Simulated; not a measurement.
# Sb3P2W: from a guess to a relaxed structure, part 3 of 4

Where does this trial cell of Sb3P2W go when cell and atoms are let free?

DFT PBE, scalar-relativistic, plane waves, PAW.

### 4 Another rough relaxation

The end of the coarse run is made exact in the group found at a tolerance of 0.06 Å and reduced to its primitive cell.

input.yaml

```yaml
crystal:
  lattice:
    - [5.1175501407, 0.0, 0.0]
    - [-2.5587750704, 4.431928427, 0.0]
    - [0.0, 0.0, 5.5211690821]
  atoms:
    - { symbol: Sb, position: [0.0, 0.0, 0.0] }
    - { symbol: Sb, position: [0.3333333333, 0.6666666667, 0.5] }
    - { symbol: Sb, position: [0.6666666667, 0.3333333333, 0.5] }
    - { symbol: P, position: [0.3333333333, 0.6666666667, 0.0] }
    - { symbol: P, position: [0.6666666667, 0.3333333333, 0.0] }
    - { symbol: W, position: [0.0, 0.0, 0.5] }
basis:
  ecutwfc: 420
kpoints:
  mp_grid: { grid: [6, 6, 4] }
hamiltonian:
  xc: pbe
scf:
  occupations: { method: gaussian, width: 0.1 }
  lower_state_search: "off"
output:
  forces: true
  stress: true
  eigenvalues: true
relax:
  adjacent_minimum: "off"
  f_tol: 0.04
  max_steps: 70
  cell: { stress_tol: 0.4 }
```

Launch:

```
$ dft run input.yaml --threads 1 --pin off --max-ram 2560MiB --backend cpu --events-out ev --progress --plain --runs-dir out
```

Standard output:

```text
Warning: RAYON_NUM_THREADS=1 ignored (pool sized by the plan → 1); use --threads N
Engine: dft, x86_64-unknown-linux-gnu
Pseudopotentials: kind: paw
Pseudopotential: Sb, paw, valence charge 15, recommended cutoff 420 eV (normal), Sb.paw
Pseudopotential: P, paw, valence charge 5, recommended cutoff 420 eV (normal), P.paw
Pseudopotential: W, paw, valence charge 14, recommended cutoff 420 eV (normal), W.paw
Functional definition: PBE
  parameter kappa = 0.804
  parameter beta = 0.06672455060314922
  exchange = pbe_x(kappa = kappa, mu = beta*pi^2/3)
  correlation = pbe_c(beta = beta)
Crystal: 6 atoms, lattice volume = 125.224 Å³
Basis set: ecut = 420 eV, 2509 PW (Γ), exchange–correlation on 72×72×80 points (8 copies of the dense FFT grid, shifted against one another)
Bands: 42, of which v1, the nominal top of the filled ones, is band 35 counted from 1 (34 counted from 0)
Symmetry: 24 space group operations
Space group: P6/mmm (ITA 191), of the structure as read, at distance tolerance 5.0e-5 Å
k-points: 21 of 144
Non-local potential: Sb, projectors of the file, l = 0: 2, l = 1: 2, l = 2: 2, l = 3: 2
Non-local potential: P, projectors of the file, l = 0: 2, l = 1: 2, l = 2: 2
Non-local potential: W, projectors of the file, l = 0: 3, l = 1: 2, l = 2: 2, l = 3: 1
PAW form: soft (Blöchl's): semilocal exchange-correlation on the pseudo side does not see the compensation charge
PAW one-centre angular grid: Sb, 590 points (default); XC on 64 Gauss nodes
PAW one-centre angular grid: P, 110 points (default); XC on 64 Gauss nodes
PAW one-centre angular grid: W, 590 points (default); XC on 64 Gauss nodes
Initial density: superposition of atomic densities (neutral atoms: chi_scale 0, normalization atom), corrected by the library's trained network
Initial wavefunctions: pseudopotential atomic-orbital guess
Functional: x = pbe(κ = 0.804, μ = 0.2195149727645171), c = pbe(β = 0.06672455060314922)
SCF iter   1: F=—  HF=-31346.119871 eV  |F-HF|=—  |Δ(HF+E_count)|=         —  Δρ=7.21e-3  dr2=1.24e-1  ethr=1.77e-3  ⟨swp⟩=8.2  Hψ=4107  notcnv=0
preconditioner: auto → Kerker (q_TF=auto, 2.470 Å⁻¹)  [metal: Δε(μ)=0.044 eV  Ē_g=7.249 eV  σ=0.100 eV  W_gap=0.24  n_scr=28 (ndim 8)  ℏωp=18.5 eV  f_vac=0.000  D(μ)=2.17/eV (n_scr^D=8)]
SCF iter   2: F=—  HF=-31346.108960 eV  |F-HF|=—  |Δ(HF+E_count)|=   1.09e-2  Δρ=4.02e-3  dr2=4.29e-2  ethr=1.80e-4  ⟨swp⟩=1.2  Hψ=1065  notcnv=0  defer=2
SCF iter   3: F=—  HF=-31346.104308 eV  |F-HF|=—  |Δ(HF+E_count)|=   4.65e-3  Δρ=6.84e-4  dr2=7.45e-4  ethr=6.21e-5  ⟨swp⟩=2.0  Hψ=972  notcnv=0  defer=2
SCF iter   4: F=—  HF=-31346.104226 eV  |F-HF|=—  |Δ(HF+E_count)|=   8.27e-5  Δρ=1.95e-4  dr2=9.31e-5  ethr=1.08e-6  ⟨swp⟩=2.3  Hψ=1370  notcnv=0  defer=2
SCF iter   5: F=—  HF=-31346.104216 eV  |F-HF|=—  |Δ(HF+E_count)|=   9.18e-6  Δρ=7.35e-5  dr2=1.76e-5  ethr=1.35e-7  ⟨swp⟩=2.5  Hψ=1346  notcnv=0  defer=2
SCF iter   6: F=—  HF=-31346.104215 eV  |F-HF|=—  |Δ(HF+E_count)|=   1.27e-6  Δρ=1.62e-5  dr2=7.45e-7  ethr=2.55e-8  ⟨swp⟩=2.0  Hψ=923  notcnv=0  defer=2
SCF iter   7: F=-31346.104215 eV  HF=-31346.104215 eV  |F-HF|=2.01e-8  |Δ(HF+E_count)|=   2.55e-8  Δρ=3.34e-6  dr2=3.08e-8  ethr=1.45e-10  ⟨swp⟩=11.0  Hψ=4059  notcnv=0
SCF 1 converged in 7 iterations: F = -31346.104215 eV  dr2 = 3.08e-8
relax step   1: F+E_penalty+E_count = -31346.10421513 eV  Δ(F+E_penalty+E_count) = +0.000e0 eV  max|allowed force component| = 2.533e-16 eV/Å  Δτ_max = 0.0000 Å  P = +0.384 GPa  Ω = 125.224 Å³  (7 SCF iters, dr2 threshold 1.00e-7 eV, accepted)
Initial density: handed on by an earlier stage of this run
Initial wavefunctions: pseudopotential atomic-orbital guess (no wavefunctions were taken with the density)
iter 1 solved again at ethr=9.85e-7 eV; its pass at ethr=3.10e-3 eV (dr2=6.80e-4 eV) is discarded
SCF iter   1: F=—  HF=-31346.104214 eV  |F-HF|=—  |Δ(HF+E_count)|=         —  Δρ=3.01e-6  dr2=1.93e-8  ethr=9.85e-7  ⟨swp⟩=3.1  Hψ=6110  notcnv=0
eigensolver tolerance schedule: the retry pair's looser diagonalisation over-reported the residual by 35200.07 of it (diagonalisation noise at an unbounded share of the residual, at the tolerance the schedule requests for it); recorded, not acted on — ethr = c·dr2/N_el stays at c = 1.0e-1
preconditioner: auto → Kerker (q_TF=auto, 2.470 Å⁻¹)  [metal: Δε(μ)=0.057 eV  Ē_g=7.224 eV  σ=0.100 eV  W_gap=0.31  n_scr=28 (ndim 8)  ℏωp=18.5 eV  f_vac=0.000  D(μ)=2.51/eV (n_scr^D=20)]
SCF iter   2: F=—  HF=-31346.104215 eV  |F-HF|=—  |Δ(HF+E_count)|=   1.30e-6  Δρ=2.41e-6  dr2=1.71e-8  ethr=2.80e-11  ⟨swp⟩=4.0  Hψ=2148  notcnv=0
SCF iter   3: F=—  HF=-31346.104215 eV  |F-HF|=—  |Δ(HF+E_count)|=   1.26e-9  Δρ=1.35e-6  dr2=4.74e-9  ethr=2.47e-11  ⟨swp⟩=1.1  Hψ=884  notcnv=0
iter 4 did not close the SCF: its close was put off for the readings that it lacked (scf_convergence_deferred on its scf_iter line)
SCF iter   4: F=-31346.104215 eV  HF=-31346.104215 eV  |F-HF|=5.09e-11  |Δ(HF+E_count)|=  3.46e-10  Δρ=2.51e-7  dr2=1.43e-10  ethr=6.86e-12  ⟨swp⟩=2.0  Hψ=1080  notcnv=0
iter 5 did not close the SCF: its close was put off for the readings that it lacked (scf_convergence_deferred on its scf_iter line)
SCF iter   5: F=-31346.104215 eV  HF=-31346.104215 eV  |F-HF|=1.09e-11  |Δ(HF+E_count)|=  1.09e-11  Δρ=7.65e-8  dr2=1.19e-11  ethr=1.00e-12  ⟨swp⟩=1.9  Hψ=1057  notcnv=0
SCF iter   6: F=-31346.104215 eV  HF=-31346.104215 eV  |F-HF|=3.64e-12  |Δ(HF+E_count)|=  7.28e-12  Δρ=4.12e-8  dr2=4.01e-12  ethr=1.00e-12  ⟨swp⟩=3.9  Hψ=2567  notcnv=0
SCF 2 converged in 6 iterations: F = -31346.104215 eV  dr2 = 4.01e-12
relax step   2: F+E_penalty+E_count = -31346.10421515 eV  Δ(F+E_penalty+E_count) = -1.691e-8 eV  max|allowed force component| = 2.972e-16 eV/Å  Δτ_max = 0.0000 Å  P = +0.384 GPa  Ω = 125.224 Å³  stress off target by 3.87e-1 GPa  SCF on the basis re-selected at this cell (its energy is not comparable with the rows above)  (6 SCF iters)
basis re-selected at this cell: Δ(F+E_penalty+E_count) = -1.691e-8 eV, ΔP = -0.000 GPa vs the last step (what re-selecting the basis moved, of the pressure what is left beyond the Pulay correction that the steps carried, after the strain that the cell walked since its last selection, with what the two solves' SCF thresholds leave and, on support functions, any second-order correction that the steps lacked; it is no measure of the basis error at this ecutwfc). This SCF's stress stands 3.87e-1 GPa from its target on what of the cell is left free (relax.cell.stress_tol is 4.00e-1 GPa) and its largest allowed force component is 2.97e-16 eV/Å (relax.f_tol is 4.00e-2 eV/Å): within both
SCF converged after 6 iterations
Free energy (F): -31346.104215 eV
Harris-Foulkes:  -31346.104215 eV  (|F-HF|=3.64e-12)
Internal energy: -31346.091643 eV  (E = F + TS)
E sigma→0 (E₀):  -31346.097929 eV
Entropy (-TS):   -0.012572 eV (-2.095 meV/atom)
Fermi energy:    12.697569 eV
--- Per-component energies (eV) ---
  E_band       = -529.587014
  E_kinetic    = 1208.567474
  E_local      = -5703.669033  (includes V_loc(G=0)·N_el)
  E_nonlocal   = 1160.424560
  E_hartree    = 2541.135825
  E_xc         = -803.196073
  E_vxc        = -646.942562  (∫ρ·V_xc dr)
  E_paw        = -23431.372615  (= ΣΔE_a)
  E_vpaw       = -1630.238950  (= ΣTr[D̂ρ^β])
  E_aug_tail   = -0.000058  (compensation charges beyond the density's cutoff)
  E_ewald      = -6317.981722
  E_smearing   = -0.012572  (= −TS)
  E_closure    = 0.000000  (closes the sum)
  Σ components = -31346.104215   (vs F -31346.104215, Δ=0.00e0)
--- Forces (eV/Å), atoms counted from 1 ---
  atom   1  Sb    -0.00000000     0.00000000     0.00000000
  atom   2  Sb     0.00000000    -0.00000000     0.00000000
  atom   3  Sb    -0.00000000     0.00000000    -0.00000000
  atom   4  P      0.00000000     0.00000000    -0.00000000
  atom   5  P     -0.00000000    -0.00000000     0.00000000
  atom   6  W      0.00000000     0.00000000     0.00000000
  max |Σ_I F_I| component: 1.39e-17 eV/Å
--- Stress (GPa, compression-positive) ---
        0.381827      -0.000000      -0.000000
       -0.000000       0.381827       0.000000
       -0.000000       0.000000       0.387451
  P = ⅓ Tr σ = 0.3837 GPa (3.837 kbar)
--- Band table (eV; the first three rows and the last of 21) ---
  k-point 0: bands = ["-61.1844", "-25.4675", "-25.4240", "-25.4240", "-16.4992", "-16.4754", "-16.4754", "-16.4416", "-16.4416", "-16.4392", "-16.4392", "-16.3877", "-16.3862", "-16.3862", "-16.3515", "-16.3515", "-16.2925", "-16.2925", "-16.2807", "-0.9718", "2.2167", "3.5304", "5.2626", "6.3771", "7.4675", "7.4675", "7.6810", "8.9627", "8.9627", "9.7990", "10.0552", "10.0552", "12.0047", "12.0047", "12.4168", "13.3404", "13.3404", "13.7950", "15.6603", "15.7935", "15.7935", "16.6701"]
  k-point 1: bands = ["-61.1844", "-25.4710", "-25.4241", "-25.4241", "-16.4987", "-16.4759", "-16.4759", "-16.4411", "-16.4411", "-16.4392", "-16.4392", "-16.3873", "-16.3860", "-16.3860", "-16.3516", "-16.3516", "-16.2921", "-16.2921", "-16.2712", "-0.6870", "1.4519", "3.7471", "5.3028", "6.4997", "7.6597", "7.6597", "7.7880", "8.9150", "8.9150", "9.6313", "9.6313", "10.5965", "11.6280", "12.0741", "12.0741", "13.2746", "13.2746", "13.9098", "15.4603", "15.5838", "15.5838", "17.8997"]
  k-point 2: bands = ["-61.1844", "-25.4745", "-25.4242", "-25.4242", "-16.4983", "-16.4764", "-16.4764", "-16.4406", "-16.4406", "-16.4392", "-16.4392", "-16.3869", "-16.3857", "-16.3857", "-16.3517", "-16.3517", "-16.2917", "-16.2917", "-16.2617", "-0.0682", "0.4633", "4.0853", "5.6125", "5.6334", "7.9486", "7.9486", "8.5651", "8.8681", "8.8681", "9.1387", "9.1387", "11.2890", "11.4077", "12.1737", "12.1737", "13.1628", "13.1628", "14.2351", "14.8955", "15.3424", "15.5090", "15.5090"]
  k-point 20: bands = ["-61.1843", "-25.4745", "-25.4243", "-25.4243", "-16.5053", "-16.4831", "-16.4831", "-16.4751", "-16.4751", "-16.4480", "-16.4139", "-16.4139", "-16.3790", "-16.3554", "-16.3554", "-16.2921", "-16.2921", "-16.2894", "-16.2610", "1.9082", "1.9082", "2.4167", "2.4167", "2.8514", "6.1765", "9.2430", "9.7282", "9.7282", "10.5265", "10.8490", "10.8490", "11.7456", "11.7456", "12.0640", "12.0640", "14.3952", "14.3952", "14.6971", "14.9831", "15.1795", "15.1795", "17.0945"]
--- Relaxed structure (1 steps of the walk, 1 accepted, 1 SCFs on fresh bases) ---
  F+E_penalty+E_count = -31346.10421515 eV   max|allowed force component| = 2.972e-16 eV/Å   (the final SCF, on the basis selected at the relaxed cell)
  cell:  # Å, volume = 125.2235 Å³
    - [5.117550140707604, 2.8867467232792594e-11, 0.0]
    - [-2.5587750703788026, 4.43192842697898, 0.0]
    - [0.0, 0.0, 5.5211690821]
  atoms:
    - { symbol: Sb, position: [0.0, 0.0, 0.0] }
    - { symbol: Sb, position: [0.3333333333333333, 0.6666666666666667, 0.5000000000000001] }
    - { symbol: Sb, position: [0.6666666666666666, 0.3333333333333333, 0.5000000000000001] }
    - { symbol: P, position: [0.3333333333333333, 0.6666666666666667, 0.0] }
    - { symbol: P, position: [0.6666666666666666, 0.3333333333333333, 0.0] }
    - { symbol: W, position: [0.0, 0.0, 0.5000000000000001] }
```

Wall time 27 s (1 thread of Intel Xeon at 2.50GHz (Skylake/Cascade Lake), shared host); peak memory 0.46 GiB.

The steps of the relaxation:

```csv
step,E - E(step 1) (eV/cell),largest force component (eV/Å),pressure (GPa),volume (Å³)
1,0.0000,0.0000,0.38,125.22
2,0.0000,0.0000,0.38,125.22
```

Step 1 is the start. Step 2 repeats the geometry before it on a plane-wave basis chosen anew for that cell, so its energy need not be comparable with the rows above.

|  | before | after | change |
| --- | --- | --- | --- |
| a (Å) | 5.118 | 5.118 | 0.0 % |
| b (Å) | 5.118 | 5.118 | 0.0 % |
| c (Å) | 5.521 | 5.521 | 0.0 % |
| volume (Å³/atom) | 20.87 | 20.87 | 0.0 % |
| shortest distance (Å) | 2.761 | 2.761 | 0.0 % |
| space group (0.01 Å) | P6/mmm | P6/mmm | same |

The run keeps the 24 symmetry operations of the start, so it could not have lowered the symmetry.

(Continued in part 4 of 4.)
